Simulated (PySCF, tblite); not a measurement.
# C6H12BNO: geometry, infrared bands and NMR shifts

What infrared bands and NMR shifts should C6H12BNO (`CC#[N+][B@@H-]1OCC[C@H]1C`) show?

Programs: tblite 0.8.0 and PySCF 2.14.0, with density-fitted response routines of our own. Each step states its level of theory. These are calculated values for one molecule in the gas phase, unless marked as measured. Atoms are numbered from 0 throughout.

### 1 The starting structure

21 atoms, charge 0, multiplicity 1; geometry from: force field or distance geometry start.

Bonds of the start (Å): C0–C1 1.47, C1–N2 1.15, N2–B3 1.49, B3–O4 1.49, O4–C5 1.42, C5–C6 1.52, C6–C7 1.52, C7–C8 1.53, C7–B3 1.59, C0–H9 1.10, C0–H10 1.10, C0–H11 1.11, B3–H12 1.21, C5–H13 1.12, C5–H14 1.10, C6–H15 1.10, C6–H16 1.12, C7–H17 1.11, C8–H18 1.11, C8–H19 1.11, C8–H20 1.12.

### 2 Relaxing the molecule with GFN2-xTB

What the job is given:

```
{"job": {"kind": "relax", "xc": "GFN2-xTB", "basis": "xTB"}, "charge": 0, "multiplicity": 1}
C      3.843900     0.721900    -0.044300
C      2.433000     0.423300     0.251100
N      1.341300     0.173100     0.504300
B     -0.091200    -0.127100     0.799800
O     -0.248600    -1.599400     1.005700
C     -1.022600    -2.068900    -0.084300
C     -1.871400    -0.932100    -0.628900
C     -1.028500     0.309100    -0.406300
C     -1.878500     1.538800    -0.100400
H      4.389800    -0.221100    -0.200300
H      4.282300     1.278700     0.803100
H      3.882400     1.342800    -0.959500
H     -0.405900     0.422100     1.827600
H     -0.333800    -2.449400    -0.879700
H     -1.665800    -2.898000     0.259200
H     -2.109300    -1.085900    -1.689000
H     -2.821300    -0.884700    -0.043100
H     -0.422300     0.492900    -1.319000
H     -1.224800     2.423600     0.071400
H     -2.544900     1.765600    -0.955600
H     -2.512600     1.391800     0.808300
```

Command:

```console
OMP_NUM_THREADS=1 python probes_run.py task.json out
```

One launch serves the whole session: the jobs run in the order shown.

What it wrote:

```text
step      E/eV     max force
  0    -739.41207    1.990
  1    -739.53340    2.201
  2    -739.51605    3.954
  3    -739.60404    0.600
  4    -739.61680    0.522
  5    -739.64508    0.319
  6    -739.65261    0.264
  7    -739.66170    0.175
  8    -739.66498    0.126
  9    -739.66781    0.111
 10    -739.66984    0.107
 11    -739.67185    0.110
 12    -739.67343    0.085
 13    -739.67490    0.086
 14    -739.67628    0.090
 15    -739.67756    0.070
 16    -739.67868    0.063
 17    -739.67964    0.069
 18    -739.68046    0.067
 19    -739.68122    0.074
 20    -739.68207    0.073
 21    -739.68305    0.071
 22    -739.68405    0.073
 23    -739.68480    0.053
 24    -739.68531    0.051
 25    -739.68573    0.054
 26    -739.68616    0.050
 27    -739.68650    0.042
 28    -739.68674    0.032
 29    -739.68692    0.034
 30    -739.68714    0.053
 31    -739.68743    0.057
 32    -739.68773    0.042
 33    -739.68799    0.044
 34    -739.68825    0.041
 35    -739.68853    0.057
 36    -739.68880    0.050
 37    -739.68903    0.033
 38    -739.68921    0.031
 39    -739.68939    0.043
 40    -739.68958    0.048
 41    -739.68973    0.032
 42    -739.68985    0.031
 43    -739.68997    0.031
 44    -739.69013    0.041
 45    -739.69031    0.045
 46    -739.69049    0.034
 47    -739.69066    0.035
 48    -739.69088    0.041
 49    -739.69123    0.066
 50    -739.69166    0.074
 51    -739.69205    0.063
 52    -739.69244    0.054
 53    -739.69294    0.070
 54    -739.69361    0.094
 55    -739.69432    0.086
 56    -739.69485    0.050
 57    -739.69518    0.044
 58    -739.69549    0.048
 59    -739.69594    0.056
 60    -739.69652    0.063
 61    -739.69708    0.051
 62    -739.69760    0.053
 63    -739.69809    0.097
 64    -739.69855    0.079
 65    -739.69902    0.051
 66    -739.69960    0.048
 67    -739.69986    0.046
 68    -739.70031    0.051
 69    -739.70063    0.030
 70    -739.70089    0.041
 71    -739.70113    0.039
 72    -739.70138    0.045
 73    -739.70161    0.042
 74    -739.70186    0.039
 75    -739.70217    0.045
 76    -739.70245    0.036
 77    -739.70265    0.033
 78    -739.70281    0.033
 79    -739.70302    0.051
 80    -739.70331    0.057
 81    -739.70366    0.047
 82    -739.70403    0.048
 83    -739.70444    0.048
 84    -739.70498    0.076
 85    -739.70567    0.080
 86    -739.70635    0.067
 87    -739.70691    0.051
 88    -739.70738    0.061
 89    -739.70788    0.075
 90    -739.70844    0.065
 91    -739.70893    0.169
 92    -739.70966    0.063
 93    -739.71071    0.102
 94    -739.71203    0.109
 95    -739.71319    0.101
 96    -739.71432    0.068
 97    -739.71514    0.064
 98    -739.71595    0.072
 99    -739.71679    0.071
100    -739.71751    0.060
101    -739.71782    0.061
102    -739.71826    0.047
103    -739.71852    0.030
104    -739.71886    0.119
105    -739.71886    0.154
106    -739.71907    0.021
107    -739.71912    0.030
108    -739.71916    0.031
109    -739.71918    0.017
110    -739.71922    0.017
111    -739.71924    0.012
112    -739.71925    0.009
```

Relaxation path: (not every step is listed) (the energy doesn't fall at every step)

```
step  energy from step 0 (eV)  largest force (eV/Å)
   0                   0.0000                1.9898
   1                  -0.1213                2.2006
   2                  -0.1040                3.9542
   3                  -0.1920                0.6001
   4                  -0.2047                0.5222
   5                  -0.2330                0.3185
   6                  -0.2405                0.2636
   7                  -0.2496                0.1749
   8                  -0.2529                0.1259
  17                  -0.2676                0.0688
  26                  -0.2741                0.0501
  35                  -0.2765                0.0569
  44                  -0.2781                0.0406
  53                  -0.2809                0.0704
  62                  -0.2855                0.0534
  71                  -0.2891                0.0392
  80                  -0.2912                0.0566
  89                  -0.2958                0.0748
  98                  -0.3039                0.0722
 107                  -0.3071                0.0301
 108                  -0.3071                0.0313
 109                  -0.3071                0.0173
 110                  -0.3071                0.0171
 111                  -0.3072                0.0117
 112                  -0.3072                0.0092
```

Close pairs (by a distance rule), those that changed most:

```
  bond  before (Å)  after (Å)  change (Å)
 N2–B3       1.493      1.557      +0.064
 B3–C7       1.589      1.651      +0.063
 B3–O4       1.495      1.451      -0.044
 C0–C1       1.472      1.429      -0.043
C8–H20       1.118      1.087      -0.030
C6–H16       1.117      1.091      -0.026
C8–H18       1.113      1.088      -0.025
B3–H12       1.207      1.183      -0.024
```

The next job starts from the end point, and lists it.

### 3 Infrared spectrum with GFN2-xTB

What the job is given:

```
{"job": {"kind": "ir", "xc": "GFN2-xTB", "basis": "xTB"}, "charge": 0, "multiplicity": 1}
C      3.773079     0.290109    -0.082144
C      2.388367     0.426437     0.242262
N      1.278837     0.541746     0.515414
B     -0.167523     0.152629     0.941417
O     -0.112665    -1.293588     1.038933
C     -0.627160    -1.859541    -0.135089
C     -1.702892    -0.905107    -0.660129
C     -1.146506     0.492205    -0.344468
C     -2.248053     1.515296    -0.093500
H      4.018228    -0.770245    -0.145480
H      4.381372     0.752501     0.695266
H      3.984661     0.766789    -1.039341
H     -0.328327     0.709594     1.972847
H      0.176051    -1.973416    -0.885824
H     -1.016299    -2.856223     0.099699
H     -1.909888    -1.065724    -1.718668
H     -2.622762    -1.062353    -0.094212
H     -0.557812     0.835835    -1.204193
H     -1.815851     2.486286     0.139167
H     -2.888595     1.625118    -0.969327
H     -2.865180     1.208594     0.747630
```

What it wrote:

```text
mode    cm-1     km/mol
  1      11.5      0.12
  2      32.2      4.48
  3      48.1      6.52
  4      98.4      3.09
  5     194.2      2.92
  6     217.6      0.12
  7     242.5      0.71
  8     278.2      1.32
  9     314.9      9.32
 10     351.3      1.14
 11     380.5     10.69
 12     418.1      3.55
 13     545.4      4.87
 14     590.2     41.13
 15     629.2      6.27
 16     803.5     11.85
 17     836.7     39.62
 18     865.6      2.07
 19     935.3     27.34
 20     963.6     22.33
 21     980.1      0.86
 22     986.8     39.67
 23     996.5     43.49
 24    1000.2     12.41
 25    1011.0     21.64
 26    1036.7    139.81
 27    1054.7     29.70
 28    1089.3     71.07
 29    1136.8      2.33
 30    1146.3      5.22
 31    1168.0     10.65
 32    1209.6      4.57
 33    1265.6      0.82
 34    1287.2      2.08
 35    1320.6     20.90
 36    1334.1      1.75
 37    1361.8     32.40
 38    1406.3     17.48
 39    1408.1     15.88
 40    1409.0      0.06
 41    1479.8      0.62
 42    1497.9      3.64
 43    1506.8      0.65
 44    1510.9      1.36
 45    2366.8     20.79
 46    2511.4    165.00
 47    2785.8     95.01
 48    2899.1     64.21
 49    2921.3     80.11
 50    2974.2     71.37
 51    2983.5     25.12
 52    2989.8    109.83
 53    3008.3      0.80
 54    3009.5      0.59
 55    3013.2      0.42
 56    3025.2     55.22
 57    3034.8     41.44
```

Which atoms move in the most intense modes:

```
cm⁻¹  km/mol                       atoms
1037   139.8  C0 24 %, H12 23 %, N2 22 %
1089    71.1            C5 35 %, O4 32 %
2511   165.0                    H12 92 %
2786    95.0                    H13 91 %
2899    64.2                    H17 92 %
2921    80.1                    H14 92 %
2974    71.4          H15 61 %, H16 29 %
2990   109.8                    H19 79 %
```

### 4 Nuclear shieldings: PBE0/pcSseg-1

Settings changed since step 3:

```diff
@@ -1,2 +1,2 @@
-{"job": {"kind": "ir", "xc": "GFN2-xTB", "basis": "xTB"}, "charge": 0, "multiplicity": 1}
+{"job": {"kind": "nmr", "xc": "PBE0", "basis": "pcSseg-1"}, "charge": 0, "multiplicity": 1}
 C      3.773079     0.290109    -0.082144
```

With the program's defaults for keys left out, this is: GIAO PBE0/pcSseg-1 NMR shielding, non-relativistic, gas phase.

What it wrote:

```text
coarse grid: 17192 points
cycle   1  E = -389.9678335831  dE =  1.260e+00  |g| = 8.099e-01  |ddm| = 3.985e+00
cycle   2  E = -389.2997684869  dE =  6.681e-01  |g| = 1.885e+00  |ddm| = 3.000e+00
cycle   3  E = -390.1141292268  dE = -8.144e-01  |g| = 2.043e-01  |ddm| = 2.425e+00
cycle   4  E = -390.1230723468  dE = -8.943e-03  |g| = 9.401e-02  |ddm| = 2.835e-01
cycle   5  E = -390.1250436897  dE = -1.971e-03  |g| = 2.614e-02  |ddm| = 9.577e-02
cycle   6  E = -390.1251937831  dE = -1.501e-04  |g| = 9.152e-03  |ddm| = 2.854e-02
cycle   7  E = -390.1252064944  dE = -1.271e-05  |g| = 5.022e-03  |ddm| = 8.875e-03
cycle   8  E = -390.1252117123  dE = -5.218e-06  |g| = 8.420e-04  |ddm| = 3.383e-03
final grid: 165120 points
cycle   9  E = -390.1858569212  dE = -5.794e-05  |g| = 1.113e-02  |ddm| = 3.940e-02
cycle  10  E = -390.1858353267  dE =  2.159e-05  |g| = 1.550e-02  |ddm| = 1.977e-02
cycle  11  E = -390.1858829957  dE = -4.767e-05  |g| = 2.281e-03  |ddm| = 1.258e-02
cycle  12  E = -390.1858840200  dE = -1.024e-06  |g| = 5.643e-04  |ddm| = 1.880e-03
cycle  13  E = -390.1858840724  dE = -5.240e-08  |g| = 2.753e-04  |ddm| = 5.313e-04
cycle  14  E = -390.1858840874  dE = -1.502e-08  |g| = 5.478e-05  |ddm| = 2.238e-04
cycle  15  E = -390.1858840881  dE = -6.836e-10  |g| = 1.454e-05  |ddm| = 6.219e-05
converged SCF energy = -390.1858840881

GIAO shielding tensors (ppm)
atom      isotropic    diamagn.    paramagn.     s11        s22        s33       span
  0 C      185.137     249.736     -64.599    176.856    177.795    200.761     23.905
  1 C       63.259     274.372    -211.113    -27.714    -20.091    237.584    265.298
  2 N       19.577     336.874    -317.297   -148.313   -127.214    334.257    482.570
  3 B      105.328     189.622     -84.294     91.531    104.975    119.478     27.947
  4 O      239.023     397.957    -158.934    152.239    245.501    319.328    167.088
  5 C      113.551     245.313    -131.763     69.875    111.066    159.711     89.836
  6 C      144.429     251.558    -107.129    116.287    151.982    165.018     48.730
  7 C      153.796     251.665     -97.869    136.279    158.850    166.257     29.978
  8 C      164.300     244.054     -79.754    152.402    156.873    183.626     31.223
  9 H       29.191      28.225       0.965     24.123     27.669     35.780     11.657
 10 H       29.317      25.044       4.273     24.324     26.961     36.665     12.342
 11 H       29.391      27.676       1.714     24.366     27.364     36.442     12.077
 12 H       28.916      31.331      -2.415     26.811     28.505     31.432      4.620
 13 H       27.808      32.614      -4.807     23.158     27.084     33.182     10.023
 14 H       27.415      29.459      -2.043     22.799     26.132     33.316     10.517
 15 H       29.898      32.079      -2.181     26.583     27.466     35.646      9.063
 16 H       30.499      32.200      -1.701     25.710     29.680     36.108     10.397
 17 H       30.875      35.572      -4.698     27.592     30.022     35.011      7.419
 18 H       30.456      29.723       0.733     25.645     28.528     37.196     11.551
 19 H       30.520      28.980       1.540     25.856     28.257     37.447     11.591
 20 H       30.878      29.869       1.009     26.989     29.018     36.627      9.638
```

Run time: 2.7 min. Hardware: 1 thread of Intel Xeon at 2.50GHz, shared host; peak memory 0.95 GiB.

Shifts follow as δ = σ(reference) − σ, with reference shieldings (ppm) from runs at the same level and on the same kind of geometry: ¹H TMS 31.72, ¹³C TMS 186.9, ¹⁵N NH3 267.7, ¹⁷O H2O 336.1, ¹¹B BF3·OEt2 100.1. The references are single molecules in the gas phase, so shifts against H2O, NH3, PH3, H3PO4 or CFCl3 are not on the usual liquid scales and can be off by tens of ppm. Atoms listed in one row are averaged.

```
        atoms                                                  environment  σ (ppm)  δ (ppm)  δ scaled to CDCl3
           C1                                        nitrilium-type carbon     63.3    123.7              118.8
           C5                                          sp3 CH2 bonded to O    113.6     73.4               69.7
           C6                                            sp3 CH2 in a ring    144.4     42.5               39.6
           C7                                           sp3 CH bonded to B    153.8     33.1               30.4
           C8                                                methyl carbon    164.3     22.6               20.2
           C0                                 methyl carbon α to a nitrile    185.1      1.8               -0.2
          H14                           hydrogen on an sp3 CH2 bonded to O    27.42     4.30               4.16
          H13                           hydrogen on an sp3 CH2 bonded to O    27.81     3.91               3.79
          H12  hydrogen on a boron bonded to C, N, O, in a 5-membered ring    28.92     2.80                  –
 H9, H10, H11                   hydrogen on a methyl carbon α to a nitrile    29.30     2.42               2.38
          H15                             hydrogen on an sp3 CH2 in a ring    29.90     1.82               1.82
          H16                             hydrogen on an sp3 CH2 in a ring    30.50     1.22               1.25
H18, H19, H20                                  hydrogen on a methyl carbon    30.62     1.10               1.14
          H17                            hydrogen on an sp3 CH bonded to B    30.87     0.84               0.90
           N2                             donor nitrogen of a Lewis adduct     19.6    248.2                  –
           B3             boron bonded to C, N, O, H, in a 5-membered ring    105.3     -5.3                  –
           O4                  oxygen bonded to C, B, in a 5-membered ring    239.0     97.1                  –
```

The scaled column applies a straight-line fit of computed shieldings to shifts measured in CDCl3 (root-mean-square error 0.16 ppm for H, 1.9 ppm for C).

The run also stored atomic charges by several schemes (e):

```
atoms  Mulliken    IAO  Hirshfeld  ESP fit
   C0     -0.18  -0.46      -0.06    -0.58
   C1      0.19   0.24       0.18     0.58
   N2     -0.33   0.00      -0.01    -0.44
   B3      0.52   0.09       0.06     0.47
   O4     -0.56  -0.48      -0.23    -0.55
   C5      0.06  -0.04      -0.01     0.17
   C6     -0.20  -0.27      -0.08    -0.34
   C7     -0.54  -0.23      -0.10     0.29
   C8     -0.20  -0.40      -0.12    -0.59
```

Mayer bond orders: C0–C1 1.06, C1–N2 2.70, N2–B3 0.53, B3–O4 0.97, O4–C5 0.95, C5–C6 1.04, C6–C7 1.01, C7–C8 1.06, C7–B3 0.84.

Ring of atoms B3, O4, C5, C6, C7: NICS(0) -5.7, NICS(1) -3.2, NICS(1)zz -4.1 ppm (means of both faces).

Orbitals, density, ELF and potential are computed afterwards from the orbital file.

Frontier orbitals at PBE0/pcSseg-1, with the share of their density that lies nearest to each atom:

```
orbital  energy (eV)                     lies on
   HOMO        -6.53  O4 56 %; H13 12 %; H12 9 %
   LUMO        -0.68   C1 41 %; N2 31 %; H9 10 %
```

ELF in a plane through or near 8 of the atoms.

Ten even steps from '0' (0.00) to '9' (1.00):
```
0000000000000000000000000000
0000000000000000000000000000
0000000000000000000000000000
0000000000000000474000000000
0000000000000005999400000000
0000000000000005999400000000
0000110001331001696420000000
0003784145665012445541000000
0005896673877156595520000000
0001463463877275151000000000
0000389666742125874410000000
0001899801100013519993000000
0000699800001556959993000000
0000023000016962623420000000
0000000000026767710000000000
0000000000002238930000000000
0000000000000016720000000000
0000000000000000000000000000
0000000000000000000000000000
0000000000000000000000000000
```
The map spans 14.0 Å across and 10.8 Å up, centred on the molecule. Atoms in the plane (x, y in Å): C0 (-3.8, 0.3), C1 (-2.4, 0.5), C5 (0.6, -1.9), C7 (1.2, 0.4), C8 (2.3, 1.5), H9 (-4.0, -0.8), H16 (2.6, -1.1), H18 (1.8, 2.5).

On the surface of density 0.002 e/bohr³ the electrostatic potential runs from -2.25 V near O4 to 1.97 V near H11.

### 5 Outcome

| quantity | value |
| --- | --- |
| strongest single infrared mode (GFN2-xTB) | 2511 cm⁻¹, 165 km/mol |
| zero-point energy (GFN2-xTB) | 108.5 kcal/mol |
| ¹³C shifts against TMS (PBE0/pcSseg-1) | 123.7, 73.4, 42.5, 33.1, 22.6, 1.8 ppm |
| ¹H shifts against TMS (PBE0/pcSseg-1, means over atoms taken as alike) | 4.30, 3.91, 2.80, 2.42, 1.82, 1.22, 1.10, 0.84 ppm |
| ¹⁵N shifts against NH3 (PBE0/pcSseg-1) | 248.2 ppm |
| ¹¹B shifts against BF3·OEt2 (PBE0/pcSseg-1) | -5.3 ppm |
| ¹⁷O shifts against H2O (PBE0/pcSseg-1) | 97.1 ppm |
| surface potential, least and greatest | -2.25 V and 1.97 V |

In words: The optimisation took 112 steps and gained 0.307 eV; among the close pairs (by a distance rule), N2–B3 changed most, from 1.493 to 1.557 Å. All 57 modes are real, so the xTB geometry is a minimum. The strongest single mode, at 2511 cm⁻¹, moves mainly H12. Unscaled tight-binding wavenumbers are off by several per cent, some by more. Its intensities can rank the bands wrongly. At PBE0/pcSseg-1: Shielding is most anisotropic at N2 (span 483 ppm, paramagnetic term -317 ppm). At PBE0/pcSseg-1, counted by nearest atom on the grid, the HOMO lies on O4 56 %; H13 12 %, the LUMO on C1 41 %; N2 31 %.
